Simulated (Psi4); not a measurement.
# SiCNF2 (SMILES N#C[Si](F)F): UMP2/aug-cc-pVDZ, part 2 of 2

Psi4 1.11. Earlier steps stand in the parts before.

## 3. The singlet cation

calc.py reads:

```python
import psi4

psi4.set_memory(2200000000)
psi4.set_num_threads(1)
psi4.set_output_file('run.log', False)

mol = psi4.geometry("""
1 1
N      1.426100    -1.103800     1.364300
C      0.743000    -0.566400     0.607500
Si    -0.192800     0.214100    -0.773500
F     -1.655600    -0.382400    -0.757500
F     -0.270900     1.764900    -0.482300
symmetry c1
""")

psi4.set_options({
    'basis': 'aug-cc-pVDZ',
    'puream': True,
    'e_convergence': 1e-09,
    'd_convergence': 1e-08,
    'scf_type': 'pk',
    'num_frozen_docc': 9,
    'mp2_type': 'conv',
})

e = psi4.energy('mp2', molecule=mol)
print(f'total energy {e:.8f} hartree = {e * 27.211386:.5f} eV')
```

Started as:

```console
python calc.py
```

run.log:

```text
h
    h
    h

    -----------------------------------------------------------------------

    Memory:     2.0 GiB
    Threads:    1
                ecpint, einsums, f̶o̶r̶t̶e̶, gauxc, gcp, g̶d̶m̶a̶, geometric, g̶p̶u̶_̶d̶f̶c̶c̶,
                i̶n̶t̶e̶g̶r̶a̶t̶o̶r̶x̶x̶, i̶p̶i̶, libefp, m̶d̶i̶, m̶p̶2̶d̶, m̶r̶c̶c̶, ooo,
                o̶p̶e̶n̶f̶e̶r̶m̶i̶o̶n̶p̶s̶i̶4̶, pcmsolver, p̶s̶i̶4̶f̶o̶c̶k̶c̶i̶, p̶s̶i̶x̶a̶s̶,
                p̶y̶e̶i̶n̶s̶u̶m̶s̶, r̶e̶s̶p̶, s̶i̶m̶i̶n̶t̶, s̶n̶s̶m̶p̶2̶,
                v̶2̶r̶d̶m̶_̶c̶a̶s̶s̶c̶f̶

   => Loading Basis Set <=

    Name: AUG-CC-PVDZ
    Role: ORBITAL
    Keyword: BASIS

         ---------------------------------------------------------
                                   SCF
                              RHF Reference
                        1 Threads,   2098 MiB Core
         ---------------------------------------------------------

  ==> Geometry <==

    Molecular point group: c1
    Full point group: C1

    Geometry (in Angstrom), charge = 1, multiplicity = 1:

       Center              X                  Y                   Z               Mass
    ------------   -----------------  -----------------  -----------------  -----------------
         N            1.568620617295    -1.212542188367     1.568699127262    14.003074004430
         C            0.885520617295    -0.675142188367     0.811899127262    12.000000000000
         SI          -0.050279382705     0.105357811633    -0.569100872738    27.976926534650
         F           -1.513079382705    -0.491142188367    -0.553100872738    18.998403162730
         F           -0.128379382705     1.656157811633    -0.277900872738    18.998403162730

  Running in c1 symmetry.

  Rotational constants: A =      0.24109  B =      0.10108  C =      0.07582 [cm^-1]
  Rotational constants: A =   7227.81044  B =   3030.17757  C =   2273.13906 [MHz]
  Nuclear repulsion =  200.026103011271232

  Charge       = 1
  Multiplicity = 1
  Electrons    = 44
  Nalpha       = 22
  Nbeta        = 22

  ==> Algorithm <==

  SCF Algorithm Type is PK.
  DIIS enabled.
  MOM disabled.
  Fractional occupation disabled.
  Guess Type is SAD.
  Energy threshold   = 1.00e-09
  Density threshold  = 1.00e-08
  Integral threshold = 1.00e-12

  ==> Primary Basis <==

  Basis Set: AUG-CC-PVDZ
    Blend: AUG-CC-PVDZ
    Number of shells: 47
    Number of basis functions: 119
    Number of Cartesian functions: 129
    Spherical Harmonics?: true
    Max angular momentum: 2

  ==> Integral Setup <==

  Using in-core PK algorithm.
   Calculation information:
      Number of atoms:                   5
      Number of AO shells:              47
      Number of primitives:            153
      Number of atomic orbitals:       129
      Number of basis functions:       119

      Integral cutoff                 1.00e-12
      Number of threads:                 1

  Performing in-core PK
  Using 50986740 doubles for integral storage.
  We computed 611574 shell quartets total.
  Whereas there are 636756 unique shell quartets.

  ==> DiskJK: Disk-Based J/K Matrices <==

    J tasked:                  Yes
    K tasked:                  Yes
    wK tasked:                  No
    Memory [MiB]:             1573
    Schwarz Cutoff:          1E-12

  Minimum eigenvalue in the overlap matrix is 3.5970546900E-04.
  Reciprocal condition number of the overlap matrix is 5.2835219105E-05.
    Using symmetric orthogonalization.

  ==> Pre-Iterations <==

  SCF Guess: Superposition of Atomic Densities via on-the-fly atomic UHF (no occupation information).

   -------------------------
    Irrep   Nso     Nmo
   -------------------------
     A        119     119
   -------------------------
    Total     119     119
   -------------------------

  ==> Iterations <==

                        Total Energy        Delta E     RMS |[F,P]|

   @RHF iter SAD:  -578.83688480041224   -5.78837e+02   0.00000e+00
   @RHF iter   1:  -579.68752627917218   -8.50641e-01   4.69973e-03 DIIS/ADIIS
   @RHF iter   2:  -579.75689702517377   -6.93707e-02   4.00901e-03 DIIS/ADIIS
   @RHF iter   3:  -579.84591480069969   -8.90178e-02   4.72668e-04 DIIS/ADIIS
   @RHF iter   4:  -579.84776568020334   -1.85088e-03   2.58931e-04 DIIS/ADIIS
   @RHF iter   5:  -579.84826412001030   -4.98440e-04   5.72362e-05 DIIS
   @RHF iter   6:  -579.84832636072485   -6.22407e-05   2.49809e-05 DIIS
   @RHF iter   7:  -579.84834423887150   -1.78781e-05   1.12595e-05 DIIS
   @RHF iter   8:  -579.84835036928735   -6.13042e-06   6.58615e-06 DIIS
   @RHF iter   9:  -579.84835347699163   -3.10770e-06   2.09001e-06 DIIS
   @RHF iter  10:  -579.84835372989403   -2.52902e-07   4.57807e-07 DIIS
   @RHF iter  11:  -579.84835373608837   -6.19434e-09   8.51196e-08 DIIS
   @RHF iter  12:  -579.84835373630233   -2.13959e-10   2.05991e-08 DIIS
   @RHF iter  13:  -579.84835373631597   -1.36424e-11   8.20743e-09 DIIS
  Energy and wave function converged.

  ==> Post-Iterations <==

    Orbital Energies [Eh]
    ---------------------

    Doubly Occupied:

       1A    -69.302828     2A    -26.615425     3A    -26.615415
       4A    -15.870958     5A    -11.530371     6A     -6.625625
       7A     -4.734401     8A     -4.732761     9A     -4.731667
      10A     -1.908651    11A     -1.888543    12A     -1.479724
      13A     -1.110693    14A     -1.011785    15A     -1.003777
      16A     -0.970898    17A     -0.941668    18A     -0.934844
      19A     -0.934472    20A     -0.805213    21A     -0.729241
      22A     -0.725535

    Virtual:

      23A     -0.355206    24A     -0.155014    25A     -0.145300
      26A     -0.102712    27A     -0.074718    28A     -0.068721
      29A     -0.062900    30A     -0.023246    31A     -0.007981
      32A     -0.007383    33A     -0.003651    34A      0.008596
      35A      0.027068    36A      0.039866    37A      0.049566
      38A      0.075640    39A      0.090257    40A      0.103400
      41A      0.106323    42A      0.123894    43A      0.135771
      44A      0.141649    45A      0.153012    46A      0.153339
      47A      0.171412    48A      0.184778    49A      0.199842
      50A      0.225262    51A      0.231002    52A      0.259995
      53A      0.291543    54A      0.304734    55A      0.340661
      56A      0.360817    57A      0.362437    58A      0.383121
      59A      0.447126    60A      0.457181    61A      0.465945
      62A      0.538867    63A      0.552232    64A      0.573550
      65A      0.580603    66A      0.616937    67A      0.665190
      68A      0.680956    69A      0.738583    70A      0.765615
      71A      0.805636    72A      0.823018    73A      0.832393
      74A      0.877556    75A      0.905975    76A      1.050936
      77A      1.126059    78A      1.144380    79A      1.168275
      80A      1.266442    81A      1.291501    82A      1.296807
      83A      1.317369    84A      1.335727    85A      1.338378
      86A      1.378728    87A      1.428814    88A      1.430637
      89A      1.451734    90A      1.459874    91A      1.471883
      92A      1.487841    93A      1.579913    94A      1.588059
      95A      1.702672    96A      1.757187    97A      1.759367
      98A      1.836080    99A      1.996223   100A      2.006976
     101A      2.237540   102A      2.381532   103A      2.382074
     104A      2.619837   105A      2.646466   106A      2.814586
     107A      2.883228   108A      2.915363   109A      3.214636
     110A      4.595732   111A      4.607786   112A      4.609411
     113A      4.654365   114A      4.719848   115A      4.747897
     116A      4.762173   117A      4.768238   118A      4.807206
     119A      4.808317

    Final Occupation by Irrep:
              A
    DOCC [    22 ]
    NA   [    22 ]
    NB   [    22 ]

  @RHF Final Energy:  -579.84835373631597

   => Energetics <=

    Nuclear Repulsion Energy =            200.0261030112712319
    One-Electron Energy =               -1189.3399177878982300
    Two-Electron Energy =                 409.4654610403109700
    Total Energy =                       -579.8483537363159712

Computation Completed

Properties will be evaluated at   0.000000,   0.000000,   0.000000 [a0]

Properties computed using the SCF density matrix

 Multipole Moments:

 ------------------------------------------------------------------------------------
     Multipole            Electronic (a.u.)      Nuclear  (a.u.)        Total (a.u.)
 ------------------------------------------------------------------------------------

 L = 1.  Multiply by 2.5417464519 to convert [e a0] to [Debye]
 Dipole X            :         -1.0627504            1.5428249            0.4800745
 Dipole Y            :          1.0353779           -1.0932037           -0.0578257
 Dipole Z            :         -2.7314418            0.7669656           -1.9644762
 Magnitude           :                                                    2.0231119

 ------------------------------------------------------------------------------------

	total time  =          8 seconds =       0.13 minutes
 MINTS: Wrapper to libmints.

   Calculation information:
      Number of threads:                 1
      Number of atoms:                   5
      Number of AO shells:              47
      Number of SO shells:              47
      Number of primitives:            153
      Number of atomic orbitals:       129
      Number of basis functions:       119

      Number of irreps:                  1
      Integral cutoff                 1.00e-12
      Number of functions per irrep: [ 119 ]

 OEINTS: Overlap, kinetic, potential, dipole, and quadrupole integrals
         stored in file 35.

      Computing two-electron integrals...done
      Computed 24090021 non-zero two-electron integrals.
        Stored in file 33.

  Module OCC Options:
  ----------------------------------------------------------------------------
  ACTIVE                        => (empty)
  BASIS_RELATIVISTIC            => (empty)
  BENCH                         => (empty)
  CACHELEVEL                    => (empty)
  CCL_ENERGY                    => (empty)
  CC_MAXITER                    => (empty)
  CC_TYPE                       => (empty)
  CEPA_OS_SCALE                 => (empty)
  CEPA_SOS_SCALE                => (empty)
  CEPA_SS_SCALE                 => (empty)
  CEPA_TYPE                     => (empty)
  CI_TYPE                       => (empty)
  CUBEPROP_BASIS_FUNCTIONS      => (empty)
  CUBEPROP_FILEPATH             => (empty)
  CUBEPROP_ISOCONTOUR_THRESHOLD => (empty)
  CUBEPROP_ORBITALS             => (empty)
  CUBEPROP_TASKS                => (empty)
  CUBIC_BASIS_TOLERANCE         => (empty)
  CUBIC_BLOCK_MAX_POINTS        => (empty)
  CUBIC_GRID_OVERAGE            => (empty)
  CUBIC_GRID_SPACING            => (empty)
  CUTOFF                        => (empty)
  DDX                           => (empty)
  DEBUG                         => (empty)
  DERTYPE                       => (empty)
  DF_BASIS_CC                   => (empty)
  DIE_IF_NOT_CONVERGED          => (empty)
  DIIS_MAX_VECS                 => (empty)
  DIIS_MIN_VECS                 => (empty)
  DKH_ORDER                     => (empty)
  DOCC                          => (empty)
  DO_DIIS                       => (empty)
  DO_LEVEL_SHIFT                => (empty)
  DO_SCS                        => (empty)
  DO_SOS                        => (empty)
  E3_SCALE                      => (empty)
  EA_POLES                      => (empty)
  EKT_EA                        => (empty)
  EKT_IP                        => (empty)
  EP_EA_POLES                   => (empty)
  EP_IP_POLES                   => (empty)
  EP_MAXITER                    => (empty)
  EXTERNAL_POTENTIAL_SYMMETRY   => (empty)
  E_CONVERGENCE                 => 1e-09           !
  FREEZE_CORE                   => (empty)
  FREEZE_CORE_POLICY            => (empty)
  FROZEN_DOCC                   => (empty)
  FROZEN_UOCC                   => (empty)
  INTEGRAL_PACKAGE              => (empty)
  IP_POLES                      => (empty)
  LEVEL_SHIFT                   => (empty)
  LITERAL_CFOUR                 => (empty)
  LS_THC_BASIS_TOLERANCE        => (empty)
  LS_THC_DF                     => (empty)
  LS_THC_PRUNING_SCHEME         => (empty)
  LS_THC_RADIAL_POINTS          => (empty)
  LS_THC_SPHERICAL_POINTS       => (empty)
  LS_THC_S_EPSILON              => (empty)
  LS_THC_WEIGHTS_TOLERANCE      => (empty)
  MAT_NUM_COLUMN_PRINT          => (empty)
  MAX_MOGRAD_CONVERGENCE        => (empty)
  MAX_RADIAL_MOMENT             => (empty)
  MBIS_D_CONVERGENCE            => (empty)
  MBIS_MAXITER                  => (empty)
  MBIS_PRUNING_SCHEME           => (empty)
  MBIS_RADIAL_POINTS            => (empty)
  MBIS_SPHERICAL_POINTS         => (empty)
  MOGRAD_DAMPING                => (empty)
  MOLDEN_WITH_VIRTUAL           => (empty)
  MO_MAXITER                    => (empty)
  MO_READ                       => (empty)
  MO_STEP_MAX                   => (empty)
  MO_WRITE                      => (empty)
  MP2_OS_SCALE                  => (empty)
  MP2_SOS_SCALE                 => (empty)
  MP2_SOS_SCALE2                => (empty)
  MP2_SS_SCALE                  => (empty)
  MP2_TYPE                      => CONV            !
  MP_TYPE                       => (empty)
  NAT_ORBS                      => (empty)
  NUM_FROZEN_DOCC               => 9               !
  NUM_FROZEN_UOCC               => (empty)
  NUM_GPUS                      => (empty)
  OCC_ORBS_PRINT                => (empty)
  OEPROP                        => (empty)
  OPT_METHOD                    => (empty)
  ORBITAL_OPTIMIZER_PACKAGE     => (empty)
  ORB_OPT                       => FALSE           !
  ORB_RESP_SOLVER               => (empty)
  ORTH_TYPE                     => (empty)
  OS_SCALE                      => (empty)
  PARENT_SYMMETRY               => (empty)
  PCG_BETA_TYPE                 => (empty)
  PCG_CONVERGENCE               => (empty)
  PCG_MAXITER                   => (empty)
  PCM                           => (empty)
  PE                            => (empty)
  PRINT                         => (empty)
  PRINT_NOONS                   => (empty)
  PROPERTIES                    => (empty)
  PROPERTIES_ORIGIN             => (empty)
  PUREAM                        => TRUE            !
  QC_MODULE                     => (empty)
  RAS1                          => (empty)
  RAS2                          => (empty)
  RAS3                          => (empty)
  RAS4                          => (empty)
  RELATIVISTIC                  => (empty)
  RELAXED                       => (empty)
  REMP_A                        => (empty)
  RESTRICTED_DOCC               => (empty)
  RESTRICTED_UOCC               => (empty)
  RMS_MOGRAD_CONVERGENCE        => (empty)
  R_CONVERGENCE                 => (empty)
  SCF_TYPE                      => PK              !
  SCREENING                     => (empty)
  SCS_TYPE                      => (empty)
  SOCC                          => (empty)
  SOS_TYPE                      => (empty)
  SPIN_SCALE_TYPE               => NONE            !
  SS_SCALE                      => (empty)
  SYMMETRIZE                    => (empty)
  TPDM_ABCD_TYPE                => (empty)
  WFN                           => (empty)
  WFN_TYPE                      => OMP2            !
  WRITER_FILE_LABEL             => (empty)
  ZORA_BASIS_TOLERANCE          => (empty)
  ZORA_NR_DEBUG                 => (empty)
  ZORA_PRUNING_SCHEME           => (empty)
  ZORA_RADIAL_POINTS            => (empty)
  ZORA_SPHERICAL_POINTS         => (empty)

 ==============================================================================
 ==============================================================================
 ==============================================================================

                             MP2

 ==============================================================================
 ==============================================================================
 ==============================================================================

	MO spaces per irreps...

	IRREP   FC    OCC   VIR  FV
	==============================
	   A     9    13    97    0
	==============================

	Memory is   2200 MB
	Cost of iabc is    152 MB
	Cost of abcd is    672 MB
	Switching to the incore algorithm for iabc..
	Switching to the incore algorithm for abcd..

	Computing MP2 energy using SCF MOs (Canonical MP2)...
	==============================================================================
	Nuclear Repulsion Energy (a.u.)    :   200.02610301127123
	SCF Energy (a.u.)                  :  -579.84835373631597
	REF Energy (a.u.)                  :  -579.84835373631597
	Alpha-Alpha Contribution (a.u.)    :    -0.10565731258696
	Alpha-Beta Contribution (a.u.)     :    -0.56571405244186
	Beta-Beta Contribution (a.u.)      :    -0.10565731258696
	Scaled_SS Correlation Energy (a.u.):    -0.07043820839130
	Scaled_OS Correlation Energy (a.u.):    -0.67885686293023
	SCS-MP2 Total Energy (a.u.)        :  -580.59764880763760
	SOS-MP2 Total Energy (a.u.)        :  -580.52721059924625
	SCSN-MP2 Total Energy (a.u.)       :  -580.22026747662210
	SCS-MP2-VDW Total Energy (a.u.)    :  -580.67812503602863
	SOS-PI-MP2 Total Energy (a.u.)     :  -580.64035340973453
	MP2 Correlation Energy (a.u.)      :    -0.77702867761577
	MP2 Total Energy (a.u.)            :  -580.62538241393179
	==============================================================================

	total time  =          4 seconds =       0.07 minutes
```

The script printed:

```text
total energy -580.62538241 hartree = -15799.62140 eV
```

Run time: 20 s. Hardware: 1 thread of AMD EPYC 7R43 (Zen 3), shared host; peak memory 1 GiB.

## 4. What came out

This closing draws on all 2 parts.

Level: UMP2/aug-cc-pVDZ, 9 core orbitals frozen.

```
                                                                  quantity          value
                                              doublet SiCNF2: total energy  -581.00549 Eh
doublet SiCNF2: HOMO energy (Hartree–Fock orbitals) (highest over α and β)      -11.65 eV
 doublet SiCNF2: LUMO energy (Hartree–Fock orbitals) (lowest over α and β)       -0.21 eV
               doublet SiCNF2: correlation energy (9 core orbitals frozen)     -763.8 mEh
                         doublet SiCNF2: ⟨S²⟩ of the reference determinant          0.759
                                              singlet cation: total energy  -580.62538 Eh
                       singlet cation: HOMO energy (Hartree–Fock orbitals)      -19.74 eV
                       singlet cation: LUMO energy (Hartree–Fock orbitals)       -9.67 eV
                     singlet cation: HOMO–LUMO gap (Hartree–Fock orbitals)       10.08 eV
               singlet cation: correlation energy (9 core orbitals frozen)     -777.0 mEh
                        vertical ionisation energy (to the singlet cation)      10.343 eV
```

The vertical ionisation energy comes to 10.34 eV (998 kJ/mol). Only the singlet of the ionised species was computed; a triplet could lie lower.
